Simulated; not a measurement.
# CH5BCl2O: a reaction over two bond lengths

A grid of calculations on the system CH₃BCl₂ + H₂O, to see where the energy is lowest and how it rises around there.

Computed with an electronic-structure code. Level: RKS PBE-D4/def2-SVP.

**1. Reference run: CH₅BCl₂O, relaxed**

The input, input.yaml:

```yaml
crystal:
  periodic: [false, false, false]
  atoms:
    - { symbol: B, position_ang: [-0.620512, 0.157204, -0.55665] }
    - { symbol: C, position_ang: [1.020194, 0.374524, 0.277496] }
    - { symbol: Cl, position_ang: [-0.437697, -0.902242, -1.99879] }
    - { symbol: Cl, position_ang: [-1.490586, 1.705935, -0.692258] }
    - { symbol: H, position_ang: [-0.061378, -0.37962, 0.753988] }
    - { symbol: O, position_ang: [-1.27228, -0.775531, 0.773657] }
    - { symbol: H, position_ang: [1.388213, 1.060751, -0.5097] }
    - { symbol: H, position_ang: [1.049765, 0.944237, 1.229121] }
    - { symbol: H, position_ang: [1.708919, -0.4937, 0.297752] }
    - { symbol: H, position_ang: [-1.284638, -1.691759, 0.425584] }
basis:
  gaussian: { orbitals: def2-SVP }
hamiltonian:
  xc: pbe
  dispersion: d4
output:
  forces: true
relax:
  f_tol: 0.02
  max_steps: 120
  constraints:
    - { distance: [0, 5] }
    - { distance: [1, 4] }
    - { distance: [0, 1] }
    - { distance: [4, 5] }
  escape_saddle: false
```

Run with:

```
$ dft run input.yaml --threads 1 --pin off --max-ram 2560MiB --backend cpu --events-out ev --progress --plain --runs-dir out
```

What it wrote (excerpt; [...] marks lines left out):

```text
Warning: RAYON_NUM_THREADS=1 ignored (pool sized by the plan → 1); use --threads N
[...]
Functional definition: PBE
[...]
1135 factors; their error is unknown
[...]
mean field -28862.85108997 eV, -1060.6902136132 hartree, gradient 1.7e-5 eV, S^2 0.000000; 0 other end points of the search recorded, 0 dependent functions left out
[...]
reference -28862.85112057 eV, -1060.6902147379 hartree; 29, 29 occupied and 74, 74 virtual orbitals, 1135 factors
relax step   1: F+E_penalty+E_count = -28863.09145365 eV  Δ(F+E_penalty+E_count) = +0.000e0 eV  max|allowed force component| = 2.515e-2 eV/Å  Δτ_max = 0.0000 Å  (28 SCF iters, accepted)
[...]
relax step   4: F+E_penalty+E_count = -28863.09200689 eV  Δ(F+E_penalty+E_count) = +7.928e-5 eV  max|allowed force component| = 3.942e-2 eV/Å  Δτ_max = 0.0111 Å  (32 SCF iters, rejected (line search))
[...]
relax step   5: F+E_penalty+E_count = -28863.09230718 eV  Δ(F+E_penalty+E_count) = -2.210e-4 eV  max|allowed force component| = 1.180e-2 eV/Å  Δτ_max = 0.0054 Å  (31 SCF iters, accepted)
  distance B 0 - O 5 held at 1.750575 Å   reaction = +1.3833e0 eV/Å
  distance C 1 - H 4 held at 1.401990 Å   reaction = -2.9844e-1 eV/Å
  distance B 0 - C 1 held at 1.853360 Å   reaction = +1.0066e0 eV/Å
  distance H 4 - O 5 held at 1.274133 Å   reaction = +7.0701e-1 eV/Å
1135 factors; their error is unknown
[...]
mean field -28862.85189339 eV, -1060.6902431385 hartree, gradient 3.0e-5 eV, S^2 0.000000; 1 other end points of the search recorded, 0 dependent functions left out
[...]
reference -28862.85192402 eV, -1060.6902442641 hartree; 29, 29 occupied and 74, 74 virtual orbitals, 1135 factors
Total energy: -28863.09233781 eV, -1060.6990793078 hartree
Atom 0 at    -0.623775     0.162489    -0.554622 Å, force     0.373616    -0.643726     1.494173 eV/Å
Atom 1 at     1.017347     0.374669     0.280028 Å, force    -0.667579     0.056880    -0.556083 eV/Å
Atom 2 at    -0.445294    -0.884292    -2.007939 Å, force     0.003028     0.005335     0.003187 eV/Å
Atom 3 at    -1.495685     1.710399    -0.670053 Å, force     0.003594     0.003052    -0.000682 eV/Å
Atom 4 at    -0.066678    -0.378499     0.752472 Å, force    -0.894508    -0.390579     0.109782 eV/Å
Atom 5 at    -1.274514    -0.783904     0.766511 Å, force     1.188931     0.973618    -1.042310 eV/Å
Atom 6 at     1.403419     1.022138    -0.531781 Å, force     0.003069    -0.004439     0.003559 eV/Å
Atom 7 at     1.045768     0.977111     1.210622 Å, force    -0.000361    -0.002543    -0.006633 eV/Å
Atom 8 at     1.696214    -0.500806     0.337331 Å, force    -0.003172     0.003566     0.000812 eV/Å
Atom 9 at    -1.256802    -1.699507     0.417630 Å, force    -0.006619    -0.001164    -0.005803 eV/Å
Dipole moment:     0.434077    -0.276071     0.242659 e Å
```

Wall time 21 s (1 thread of Arm Neoverse V2, shared host); peak memory 0.15 GiB.

Relaxation path:

| step | energy from step 1 (eV) | largest force component (eV/Å) |
| --- | --- | --- |
| 1 | 0.0000 | 0.0252 |
| 2 | -0.0004 | 0.0175 |
| 3 | -0.0006 | 0.0266 |
| 4 | -0.0006 | 0.0394 |
| 5 | -0.0009 | 0.0118 |

Close pairs (by a distance rule), those that changed most:

| bond | before (Å) | after (Å) | change (Å) |
| --- | --- | --- | --- |
| B1–Cl4 | 1.782 | 1.780 | -0.001 |
| B1–Cl3 | 1.799 | 1.800 | +0.001 |
| C2–H9 | 1.108 | 1.109 | +0.001 |
| C2–H8 | 1.110 | 1.109 | -0.001 |
| C2–H7 | 1.107 | 1.108 | +0.001 |
| O6–H10 | 0.980 | 0.980 | -0.000 |

**2. The grid**

First coordinate, distance B1–O6 (bond that forms): 9 values from 1.350 to 3.150 Å. Second coordinate, distance H5–O6 (bond that breaks): 9 values from 0.873 to 2.673 Å.

Relaxed at each point: all other coordinates. Energies count from a guessed transition structure relaxed with its forming and breaking bonds held. Points are written as (first, second).

Of the runs on the grid, 3 are shown in the steps below; the others differ only in the two coordinates.

**3. Grid point (2.606 Å, 1.191 Å)**

The input, input.yaml:

```yaml
crystal:
  periodic: [false, false, false]
  atoms:
    - { symbol: B, position_ang: [-0.0981, 0.304092, -0.712304] }
    - { symbol: C, position_ang: [1.167253, 0.743555, 0.088608] }
    - { symbol: Cl, position_ang: [-0.077515, -1.213077, -1.72407] }
    - { symbol: Cl, position_ang: [-1.57009, 1.303654, -0.851404] }
    - { symbol: H, position_ang: [-0.933672, -1.829559, 0.238355] }
    - { symbol: O, position_ang: [-1.046162, -1.16487, 1.220198] }
    - { symbol: H, position_ang: [1.754019, 1.31981, -0.661447] }
    - { symbol: H, position_ang: [0.938981, 1.420145, 0.93442] }
    - { symbol: H, position_ang: [1.79677, -0.097552, 0.437069] }
    - { symbol: H, position_ang: [-1.93148, -0.786397, 1.030774] }
basis:
  gaussian: { orbitals: def2-SVP }
hamiltonian:
  xc: pbe
  dispersion: d4
output:
  forces: true
relax:
  f_tol: 0.02
  max_steps: 50
  escape_saddle: false
  constraints: [{ distance: [0, 5] }, { distance: [4, 5] }]
scf:
  lower_state_search: "off"
```

Run with:

```
$ dft run input.yaml --threads 1 --pin off --max-ram 2560MiB --backend cpu --events-out ev --progress --plain --runs-dir out
```

What it wrote:

```text
Warning: RAYON_NUM_THREADS=1 ignored (pool sized by the plan → 1); use --threads N
The last accepted step is kept in <dir> (removed where the run ends without a failure and the disk answers)
Engine: dft, aarch64-unknown-linux-gnu
[... 1 set-up line as earlier in the session ...]
  parameter kappa = 0.804
  parameter beta = 0.06672455060314922
  exchange = pbe_x(kappa = kappa, mu = beta*pi^2/3)
  correlation = pbe_c(beta = beta)
these checks for a lower state are left out or cut short: stability, starts, cluster_reference, orbital_swaps, neighbouring_geometries, increment
1135 factors; their error is unknown
mean field evaluation 1: about -28852.2080 eV, gradient 7.2e1 eV
mean field evaluation 2: about -28796.0346 eV, gradient 1.6e2 eV
mean field evaluation 4: about -28863.1073 eV, gradient 8.4e0 eV
mean field evaluation 8: about -28863.2936 eV, gradient 7.7e-2 eV
mean field evaluation 16: about -28863.2468 eV, gradient 3.9e-5 eV
mean field -28863.24676535 eV, -1060.7047544154 hartree, gradient 2.7e-6 eV, S^2 0.000000; 0 other end points of the search recorded, 0 dependent functions left out
the calculation of the forces begins
reference -28863.24679730 eV, -1060.7047555894 hartree; 29, 29 occupied and 74, 74 virtual orbitals, 1135 factors
relax step   1: F+E_penalty+E_count = -28863.47804010 eV  Δ(F+E_penalty+E_count) = +0.000e0 eV  max|allowed force component| = 3.600e-1 eV/Å  Δτ_max = 0.0000 Å  (17 SCF iters, accepted)
  distance B 0 - O 5 held at 2.606000 Å   reaction = +5.5425e-1 eV/Å
  distance H 4 - O 5 held at 1.191000 Å   reaction = +4.7172e0 eV/Å
these checks for a lower state are left out or cut short: stability, starts, cluster_reference, orbital_swaps, neighbouring_geometries, increment
1135 factors; their error is unknown
mean field -28863.16750310 eV, -1060.7018415815 hartree, gradient 1.2e-6 eV, S^2 0.000000; 0 other end points of the search recorded, 0 dependent functions left out
the calculation of the forces begins
reference -28863.16753568 eV, -1060.7018427786 hartree; 29, 29 occupied and 74, 74 virtual orbitals, 1135 factors
relax step   2: F+E_penalty+E_count = -28863.39338783 eV  Δ(F+E_penalty+E_count) = +8.465e-2 eV  max|allowed force component| = 7.987e-1 eV/Å  Δτ_max = 0.1909 Å  (26 SCF iters, rejected (line search))
  distance B 0 - O 5 held at 2.606000 Å   reaction = -2.3112e-1 eV/Å
  distance H 4 - O 5 held at 1.191000 Å   reaction = +4.9216e0 eV/Å
these checks for a lower state are left out or cut short: stability, starts, cluster_reference, orbital_swaps, neighbouring_geometries, increment
1135 factors; their error is unknown
mean field evaluation 32: about -28863.2750 eV, gradient 4.4e-4 eV
mean field -28863.27498425 eV, -1060.7057914407 hartree, gradient 9.0e-7 eV, S^2 0.000000; 0 other end points of the search recorded, 0 dependent functions left out
the calculation of the forces begins
reference -28863.27501657 eV, -1060.7057926284 hartree; 29, 29 occupied and 74, 74 virtual orbitals, 1135 factors
relax step   3: F+E_penalty+E_count = -28863.50377665 eV  Δ(F+E_penalty+E_count) = -2.574e-2 eV  max|allowed force component| = 2.624e-1 eV/Å  Δτ_max = 0.0930 Å  (20 SCF iters, accepted)
  distance B 0 - O 5 held at 2.606000 Å   reaction = +2.1404e-1 eV/Å
  distance H 4 - O 5 held at 1.191000 Å   reaction = +4.7992e0 eV/Å
these checks for a lower state are left out or cut short: stability, starts, cluster_reference, orbital_swaps, neighbouring_geometries, increment
1135 factors; their error is unknown
mean field -28863.28051272 eV, -1060.7059946082 hartree, gradient 1.6e-6 eV, S^2 0.000000; 0 other end points of the search recorded, 0 dependent functions left out
the calculation of the forces begins
reference -28863.28054501 eV, -1060.7059957948 hartree; 29, 29 occupied and 74, 74 virtual orbitals, 1135 factors
relax step   4: F+E_penalty+E_count = -28863.50956070 eV  Δ(F+E_penalty+E_count) = -5.784e-3 eV  max|allowed force component| = 2.607e-1 eV/Å  Δτ_max = 0.0670 Å  (19 SCF iters, accepted)
  distance B 0 - O 5 held at 2.606000 Å   reaction = +2.6322e-1 eV/Å
  distance H 4 - O 5 held at 1.191000 Å   reaction = +4.7876e0 eV/Å
these checks for a lower state are left out or cut short: stability, starts, cluster_reference, orbital_swaps, neighbouring_geometries, increment
1135 factors; their error is unknown
mean field -28863.27769065 eV, -1060.7058908992 hartree, gradient 1.8e-6 eV, S^2 0.000000; 0 other end points of the search recorded, 0 dependent functions left out
the calculation of the forces begins
reference -28863.27772286 eV, -1060.7058920828 hartree; 29, 29 occupied and 74, 74 virtual orbitals, 1135 factors
relax step   5: F+E_penalty+E_count = -28863.50754158 eV  Δ(F+E_penalty+E_count) = +2.019e-3 eV  max|allowed force component| = 6.202e-1 eV/Å  Δτ_max = 0.0712 Å  (20 SCF iters, rejected (line search))
  distance B 0 - O 5 held at 2.606000 Å   reaction = +2.1833e-1 eV/Å
  distance H 4 - O 5 held at 1.191000 Å   reaction = +4.8959e0 eV/Å
these checks for a lower state are left out or cut short: stability, starts, cluster_reference, orbital_swaps, neighbouring_geometries, increment
1135 factors; their error is unknown
mean field -28863.28765806 eV, -1060.7062571946 hartree, gradient 1.4e-6 eV, S^2 0.000000; 0 other end points of the search recorded, 0 dependent functions left out
the calculation of the forces begins
reference -28863.28769027 eV, -1060.7062583785 hartree; 29, 29 occupied and 74, 74 virtual orbitals, 1135 factors
relax step   6: F+E_penalty+E_count = -28863.51748892 eV  Δ(F+E_penalty+E_count) = -7.928e-3 eV  max|allowed force component| = 4.494e-2 eV/Å  Δτ_max = 0.0356 Å  (20 SCF iters, accepted)
  distance B 0 - O 5 held at 2.606000 Å   reaction = +2.4353e-1 eV/Å
  distance H 4 - O 5 held at 1.191000 Å   reaction = +4.8098e0 eV/Å
these checks for a lower state are left out or cut short: stability, starts, cluster_reference, orbital_swaps, neighbouring_geometries, increment
1135 factors; their error is unknown
mean field -28863.28781360 eV, -1060.7062629108 hartree, gradient 1.2e-6 eV, S^2 0.000000; 0 other end points of the search recorded, 0 dependent functions left out
the calculation of the forces begins
reference -28863.28784581 eV, -1060.7062640944 hartree; 29, 29 occupied and 74, 74 virtual orbitals, 1135 factors
relax step   7: F+E_penalty+E_count = -28863.51781469 eV  Δ(F+E_penalty+E_count) = -3.258e-4 eV  max|allowed force component| = 1.694e-2 eV/Å  Δτ_max = 0.0081 Å  (21 SCF iters, accepted)
  distance B 0 - O 5 held at 2.606000 Å   reaction = +2.4099e-1 eV/Å
  distance H 4 - O 5 held at 1.191000 Å   reaction = +4.8158e0 eV/Å
Total energy: -28863.51784689 eV, -1060.7147164783 hartree
Atom 0 at    -0.109141     0.294183    -0.696006 Å, force    -0.073512    -0.134046     0.186311 eV/Å
Atom 1 at     1.170928     0.757413     0.062627 Å, force    -0.016944    -0.005843    -0.006150 eV/Å
Atom 2 at    -0.073040    -1.175227    -1.746158 Å, force     0.003407     0.005459    -0.002074 eV/Å
Atom 3 at    -1.532488     1.335908    -0.888598 Å, force     0.001527    -0.003152     0.003673 eV/Å
Atom 4 at    -0.937778    -1.848263     0.264146 Å, force    -0.484436     2.729677     3.938851 eV/Å
Atom 5 at    -1.057878    -1.172778     1.237684 Å, force     0.572733    -2.594294    -4.115279 eV/Å
Atom 6 at     1.806558     1.330305    -0.650666 Å, force    -0.001366    -0.002995     0.004412 eV/Å
Atom 7 at     0.932325     1.431465     0.907357 Å, force     0.000403    -0.002943    -0.005842 eV/Å
Atom 8 at     1.773437    -0.096214     0.427279 Å, force    -0.001645     0.003654    -0.003426 eV/Å
Atom 9 at    -1.972918    -0.856991     1.082533 Å, force    -0.000166     0.004484    -0.000476 eV/Å
Dipole moment:    -0.053080    -0.035483    -0.030450 e Å
Checks for a lower state left out: stability, starts, cluster_reference, orbital_swaps, neighbouring_geometries, increment
```

Run time: 16 s. Hardware: 1 thread of Arm Neoverse V2, shared host; peak memory 0.14 GiB.

Along the way: (the energy doesn't fall at every step)

| step | energy from step 1 (eV) | largest force component (eV/Å) |
| --- | --- | --- |
| 1 | 0.0000 | 0.3600 |
| 2 | 0.0847 | 0.7987 |
| 3 | -0.0257 | 0.2624 |
| 4 | -0.0315 | 0.2607 |
| 5 | -0.0295 | 0.6202 |
| 6 | -0.0394 | 0.0449 |
| 7 | -0.0398 | 0.0169 |

Close pairs (by a distance rule), those that changed most:

| bond | before (Å) | after (Å) | change (Å) |
| --- | --- | --- | --- |
| B1–Cl3 | 1.824 | 1.806 | -0.017 |
| B1–Cl4 | 1.785 | 1.774 | -0.010 |
| B1–C2 | 1.561 | 1.558 | -0.002 |
| C2–H7 | 1.113 | 1.114 | +0.001 |
| O6–H10 | 0.981 | 0.980 | -0.001 |
| C2–H9 | 1.107 | 1.107 | -0.000 |
| C2–H8 | 1.107 | 1.107 | -0.000 |
| H5–O6 | 1.191 | 1.191 | +0.000 |

Energy on the map's scale: −41 kJ/mol.

[end of part 1 of 2]
